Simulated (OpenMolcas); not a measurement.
**C2H8GaN (SMILES [CH3][Ga]([CH3])[NH2]): a chain of runs**

We compute a single-point energy (HF/ANO-R0), then the energy (CASSCF(2,2)/ANO-R1), then an energy scan (CASPT2(2,2)/ANO-R1), then the energy along one coordinate (SC-NEVPT2(2,2)/ANO-R1), then the energy along one coordinate (MC-PDFT[tPBE](2,2)/ANO-R1) of C2H8GaN. 

The results are computed with OpenMolcas 26.06.

### Step 1. The molecule

The species is C2H8GaN (12 atoms), meant as a singlet with charge 0. SMILES: `[CH3][Ga]([CH3])[NH2]`. Geometry: relaxed at PBE0-D4/def2-TZVP.

Bond lengths: C1–Ga2 1.967 Å, Ga2–C3 1.967 Å, Ga2–N4 1.824 Å, C1–H5 1.091 Å, C1–H6 1.093 Å, C1–H7 1.093 Å, C3–H8 1.093 Å, C3–H9 1.091 Å, C3–H10 1.093 Å, N4–H11 1.006 Å, N4–H12 1.006 Å. Some angles: C1–Ga2–C3 126.1°, C1–Ga2–N4 117.0°, C3–Ga2–N4 117.0°, Ga2–C1–H5 111.8°, Ga2–C1–H6 110.6°, Ga2–C1–H7 110.6°, Ga2–C3–H8 110.6°, Ga2–C3–H9 111.7°, Ga2–C3–H10 110.6°, Ga2–N4–H11 124.2°.

### Step 2. A single-point energy at HF/ANO-R0 (sfX2C) (run 1)

struct.xyz

```xyz
12

C     -0.496600     1.795100    -0.383100
Ga    -0.078800    -0.097900    -0.052000
C      1.442300    -0.783000     0.989400
N     -1.206800    -1.333200    -0.779100
H     -1.389900     1.910300    -0.999000
H     -0.659300     2.323300     0.559900
H      0.336100     2.290100    -0.889200
H      1.414300    -0.397200     2.011600
H      1.443400    -1.873300     1.034100
H      2.387700    -0.456700     0.548400
H     -2.017200    -1.104900    -1.329400
H     -1.098200    -2.328000    -0.677500
```

step1.inp

```
>>> EXPORT MOLCAS_PRINT=2

&GATEWAY
  Coord
  struct.xyz
  Basis
  ANO-R0
  Group
  NoSym

&SEWARD

&SCF
  PrOrbitals
  0

&LOCALISATION
  Occupied
  Freeze
  Pipek-Mezey

&LOCALISATION
  FileOrb
  $Project.LocOrb
  Virtual
  Pipek-Mezey
```

Command:

```bash
$ export MOLCAS_MEM=1860
$ pymolcas step1.inp > step1.log
```

The program printed:

```text
--- Start Module: gateway ---
[...]
--- Stop Module: gateway /rc=_RC_ALL_IS_WELL_ ---
[...]
      Basis functions           41
[...]
       Convergence after  13 Iterations
[...]
::    Total SCF energy                              -2076.4845062633
[...]
      Total spin, S                                     0.0000000000
[...]
      Total electronic charge=   58.000000
      Total            charge=   -0.000000
[...]
      Dipole Moment (debye):
      Origin of the operator (angstrom)=   -0.0918   -0.1122   -0.0605
                   X= -8.1370E-01               Y= -8.8850E-01               Z= -5.1898E-01           Total=  1.3118E+00
      Quadrupole Moment (debye*angstrom):
[...]
--- Start Module: localisation ---
[...]
--- Stop Module: localisation /rc=_RC_ALL_IS_WELL_ ---
--- Start Module: localisation ---
[...]
--- Stop Module: localisation /rc=_RC_ALL_IS_WELL_ ---
[...]
```

Wall time 8.7 s (1 thread of Intel Xeon Platinum 8259CL at 2.50GHz (Skylake/Cascade Lake), shared host); peak memory 0.41 GiB.

### Step 3. A single-point energy at CASSCF(2,2)/ANO-R1 (sfX2C, RICD fitting) (run 2)

struct.xyz is that of step 2.

step2.input

```
&GATEWAY
Coord=struct.xyz
Basis=ANO-R0
Group=NoSym
&SEWARD
&RASSCF
FileOrb=$CurrDir/step1.LocOrb
Alter=2
1 18 29
1 30 39
Spin=1
Nactel=2 0 0
Inactive=28
Ras2=2
OrbListing=Nothing
>>> COPY $Project.RunFile RUNFIL1
>>> COPY $Project.RasOrb INPORB
&GATEWAY
Coord=struct.xyz
Basis=ANO-R1
Group=NoSym
RICD
&SEWARD
>>> COPY $Project.RunFile RUNFIL2
&EXPBAS
&RASSCF
FileOrb=$Project.ExpOrb
Spin=1
Nactel=2 0 0
Inactive=28
Ras2=2
OrbListing=Nothing
```

Command:

```bash
$ export MOLCAS_MEM=1860
$ pymolcas step2.input > step2.log
```

The program printed:

```text
--- Start Module: gateway ---
[...]
--- Stop Module: gateway /rc=_RC_ALL_IS_WELL_ ---
[...]
      Basis functions           41
[...]
      Number of active orbitals                  2
[...]
      Spin quantum number                      0.0
[...]
      Active orbitals                            2
[...]
      Number of CSFs                             3
[...]
      Number of root(s) required                 1
[...]
      Convergence after 14 iterations
[...]
      printout of CI-coefficients larger than  0.05 for root  1
      energy=   -2076.498104
      conf/sym  11     Coeff  Weight
             1  20   0.99513 0.99028
             3  02  -0.09860 0.00972
      Natural orbitals and occupation numbers for root  1
      sym 1:   1.980555   0.019445
      ************************************************************************************************************************
      *                                                    Final results                                                     *
[...]
::    RASSCF root number  1 Total energy:  -2076.49810359
[...]
      Basis functions          121
[...]
--- Start Module: expbas ---
[...]
--- Stop Module: expbas /rc=_RC_ALL_IS_WELL_ ---
--- Start Module: rasscf ---
[...]
      Convergence after 15 iterations
[...]
      Natural orbitals and occupation numbers for root  1
      sym 1:   1.983406   0.016594
      ************************************************************************************************************************
      *                                                    Final results                                                     *
[...]
::    RASSCF root number  1 Total energy:  -2077.23352165
[...]
      Total electronic charge=   58.000000
      Total            charge=   -0.000000
[...]
      Dipole Moment (debye):
      Origin of the operator (angstrom)=   -0.0918   -0.1122   -0.0605
                   X= -1.0374E-01               Y= -1.6946E-01               Z= -6.0074E-02           Total=  2.0757E-01
      Quadrupole Moment (debye*angstrom):
[...]
--- Stop Module: rasscf /rc=_RC_ALL_IS_WELL_ ---
[...]
```

It took 36 s on 1 thread of Intel Xeon Platinum 8259CL at 2.50GHz (Skylake/Cascade Lake), shared host; peak memory 0.41 GiB.

### Step 4. An energy scan at CASPT2(2,2)/ANO-R1 (sfX2C, RICD fitting, ipea shift 0.25 Eh, pt2 variant SS) (run 3)

step3.input

```
>>> EXPORT MOLCAS_PRINT=2
>>> COPY $CurrDir/step2.RasOrb $Project.RasOrb
>>> ForEach K in (1, 2, 3, 4, 5, 6, 7, 8, 9)

&GATEWAY
 COORD = $CurrDir/point$K.xyz
 BASIS = ANO-R1
 GROUP = NoSym
 RICD

&SEWARD

&RASSCF
 FILEORB = $Project.RasOrb
 SPIN = 1
 NACTEL = 2 0 0
 INACTIVE = 28
 RAS2 = 2
 ORBLISTING = Nothing

&CASPT2
 IMAGINARY = 0.2
 FROZEN = 12
>>> EndDo
```

Command:

```bash
$ export MOLCAS_MEM=1860
$ pymolcas step3.input > step3.log
```

The program printed:

```text
[...]
      Basis functions          121
[...]
      Number of active orbitals                  2
[...]
      Spin quantum number                      0.0
[...]
      Active orbitals                            2
[...]
      Number of CSFs                             3
[...]
      Number of root(s) required                 1
[...]
      Convergence after 10 iterations
[...]
      Natural orbitals and occupation numbers for root  1
      sym 1:   1.988684   0.011316
      ************************************************************************************************************************
      *                                                    Final results                                                     *
[...]
::    RASSCF root number  1 Total energy:  -2077.22082008
[...]
::    CASPT2 Root  1     Total energy:  -2078.15567273
[...]
      Convergence after 10 iterations
[...]
      Natural orbitals and occupation numbers for root  1
      sym 1:   1.983396   0.016604
      ************************************************************************************************************************
      *                                                    Final results                                                     *
[...]
      Convergence after 12 iterations
[...]
      Natural orbitals and occupation numbers for root  1
      sym 1:   1.838609   0.161391
      ************************************************************************************************************************
      *                                                    Final results                                                     *
[...]
      Convergence after 11 iterations
[...]
      Natural orbitals and occupation numbers for root  1
      sym 1:   1.685158   0.314842
      ************************************************************************************************************************
      *                                                    Final results                                                     *
[...]
      Convergence after 18 iterations
[...]
      Natural orbitals and occupation numbers for root  1
      sym 1:   1.447440   0.552560
      ************************************************************************************************************************
      *                                                    Final results                                                     *
[...]
::    RASSCF root number  1 Total energy:  -2077.06027600
[...]
::    CASPT2 Root  1     Total energy:  -2077.97817966
[...]
      Convergence after 32 iterations
[...]
::    RASSCF root number  1 Total energy:  -2077.05715078
[...]
::    CASPT2 Root  1     Total energy:  -2077.96750720
[...]
```

Wall time 4.7 min (1 thread of Intel Xeon Platinum 8259CL at 2.50GHz (Skylake/Cascade Lake), shared host); peak memory 0.16 GiB.

The scan, from its lowest point:

```csv
H11–N4 (Å),energy (kJ/mol)
0.905,33.0
1.006,0.0
1.106,16.3
1.257,83.6
1.458,195.6
1.710,321.6
2.012,426.9
2.414,499.0
3.017,527.0
```

### Step 5. An energy scan at SC-NEVPT2(2,2)/ANO-R1 (sfX2C, RICD fitting, pt2 variant SC-NEVPT2) (run 4)

step4.input

```
>>> EXPORT MOLCAS_PRINT=2
>>> COPY $CurrDir/step2.RasOrb $Project.RasOrb
>>> ForEach K in (1, 2, 3, 4, 5, 6, 7, 8, 9)
&GATEWAY
COORD=$CurrDir/point$K.xyz
BASIS=ANO-R1
GROUP=NoSym
RICD
&SEWARD
&RASSCF
FILEORB=$Project.RasOrb
SPIN=1
NACTEL=2 0 0
INACTIVE=28
RAS2=2
ORBLISTING=Nothing
&CASPT2
SC-NEVPT2
FROZEN=12
>>> EndDo
```

Command:

```bash
$ export MOLCAS_MEM=1860
$ pymolcas step4.input > step4.log
```

The program printed:

```text
[...]
      Basis functions          121
[...]
      Number of active orbitals                  2
[...]
      Spin quantum number                      0.0
[...]
      Active orbitals                            2
[...]
      Number of CSFs                             3
[...]
      Number of root(s) required                 1
[...]
      Convergence after 10 iterations
[...]
      printout of CI-coefficients larger than  0.05 for root  1
      energy=   -2077.220820
      conf/sym  11     Coeff  Weight
             1  20   0.99717 0.99434
             3  02  -0.07522 0.00566
      Natural orbitals and occupation numbers for root  1
      sym 1:   1.988684   0.011316
      ************************************************************************************************************************
      *                                                    Final results                                                     *
[...]
::    RASSCF root number  1 Total energy:  -2077.22082008
[...]
      E2 (Variational):          -0.9323642746
[...]
::    SC-NEVPT2 Root  1     Total energy:  -2078.15312812
[...]
      Convergence after 10 iterations
[...]
      Natural orbitals and occupation numbers for root  1
      sym 1:   1.983396   0.016604
      ************************************************************************************************************************
      *                                                    Final results                                                     *
[...]
      Convergence after 12 iterations
[...]
      Natural orbitals and occupation numbers for root  1
      sym 1:   1.838609   0.161391
      ************************************************************************************************************************
      *                                                    Final results                                                     *
[...]
      Convergence after 11 iterations
[...]
      Natural orbitals and occupation numbers for root  1
      sym 1:   1.685158   0.314842
      ************************************************************************************************************************
      *                                                    Final results                                                     *
[...]
      Convergence after 18 iterations
[...]
::    RASSCF root number  1 Total energy:  -2077.06027600
[...]
::    SC-NEVPT2 Root  1     Total energy:  -2077.97409638
[...]
      Convergence after 32 iterations
[...]
::    RASSCF root number  1 Total energy:  -2077.05715078
[...]
      E2 (Variational):          -0.9076443412
[...]
      Reference weight:           0.81484
[...]
::    SC-NEVPT2 Root  1     Total energy:  -2077.96479512
[...]
```

Run time: 4.2 min. Hardware: 1 thread of Intel Xeon Platinum 8259CL at 2.50GHz (Skylake/Cascade Lake), shared host; peak memory 0.16 GiB.

The scan, from its lowest point:

```csv
H11–N4 (Å),energy (kJ/mol)
0.905,34.8
1.006,0.0
1.106,14.8
1.257,80.7
1.458,192.8
1.710,321.7
2.012,430.9
2.414,504.8
3.017,529.3
```

### Step 6. An energy scan at MC-PDFT[tPBE](2,2)/ANO-R1 (sfX2C, RICD fitting) (run 5)

step5.inp

```
* C2H8GaN MC-PDFT
>>> COPY $CurrDir/step2.RasOrb $Project.RasOrb
>>> ForEach K in (1, 2, 3, 4, 5, 6, 7, 8, 9)

&gateway
  coord=$CurrDir/point$K.xyz
  basis=ANO-R1
  group=NoSym
  ricd

&seward

&rasscf
  fileorb=$Project.RasOrb
  spin=1
  nactel=2 0 0
  inactive=28
  ras2=2
  orblisting=Nothing

&mcpdft
  ksdft=T:PBE
>>> EndDo
```

Command:

```bash
$ export MOLCAS_MEM=1860
$ pymolcas step5.inp > step5.log
```

The program printed:

```text
--- Start Module: gateway ---
[...]
      Basis functions          121
[...]
      Number of active orbitals                  2
[...]
      Spin quantum number                      0.0
[...]
      Active orbitals                            2
[...]
      Number of CSFs                             3
[...]
      Number of root(s) required                 1
[...]
      Convergence after 10 iterations
[...]
      printout of CI-coefficients larger than  0.05 for root  1
      energy=   -2077.220820
      conf/sym  11     Coeff  Weight
             1  20   0.99717 0.99434
             3  02  -0.07522 0.00566
      Natural orbitals and occupation numbers for root  1
      sym 1:   1.988684   0.011316
      ************************************************************************************************************************
      *                                                    Final results                                                     *
[...]
::    RASSCF root number  1 Total energy:  -2077.22082008
[...]
::    MCPDFT root number  1 Total energy:  -2079.31114120
[...]
      Convergence after 10 iterations
[...]
      Natural orbitals and occupation numbers for root  1
      sym 1:   1.983396   0.016604
      ************************************************************************************************************************
      *                                                    Final results                                                     *
[...]
      Convergence after 12 iterations
[...]
      Natural orbitals and occupation numbers for root  1
      sym 1:   1.838609   0.161391
      ************************************************************************************************************************
      *                                                    Final results                                                     *
[...]
      Convergence after 11 iterations
[...]
      Natural orbitals and occupation numbers for root  1
      sym 1:   1.685158   0.314842
      ************************************************************************************************************************
      *                                                    Final results                                                     *
[...]
      Convergence after 18 iterations
[...]
::    RASSCF root number  1 Total energy:  -2077.06027600
[...]
::    MCPDFT root number  1 Total energy:  -2079.12694687
[...]
      Convergence after 32 iterations
[...]
::    RASSCF root number  1 Total energy:  -2077.05715078
[...]
      Total electronic charge=   58.000000
      Total            charge=   -0.000000
[...]
::    MCPDFT root number  1 Total energy:  -2079.11631531
[...]
```

Wall time 5.3 min (1 thread of Intel Xeon Platinum 8259CL at 2.50GHz (Skylake/Cascade Lake), shared host); peak memory 0.16 GiB.

The scan, from its lowest point:

```csv
H11–N4 (Å),energy (kJ/mol)
0.905,33.9
1.006,0.0
1.106,14.9
1.257,80.3
1.458,192.0
1.710,322.3
2.012,436.8
2.414,517.5
3.017,545.4
```

### Step 7. Summary of results

| quantity | value |
| --- | --- |
| run 1, HF/ANO-R0: total energy | -2076.48451 Eh |
| run 1, HF/ANO-R0: dipole moment | 1.31 D |
| run 1, HF/ANO-R0: HOMO energy | -11.36 eV |
| run 1, HF/ANO-R0: LUMO energy | 2.92 eV |
| run 1, HF/ANO-R0: HOMO–LUMO gap | 14.28 eV |
| run 2, CASSCF(2,2)/ANO-R1: total energy | -2077.23352 Eh |
| run 2, CASSCF(2,2)/ANO-R1: dipole moment (CASSCF density) | 0.21 D |
| run 3, CASPT2(2,2)/ANO-R1: lowest energy of the scan | -2078.16824 Eh |
| run 4, SC-NEVPT2(2,2)/ANO-R1: lowest energy of the scan | -2078.16638 Eh |
| run 5, MC-PDFT[tPBE](2,2)/ANO-R1: lowest energy of the scan | -2079.32404 Eh |
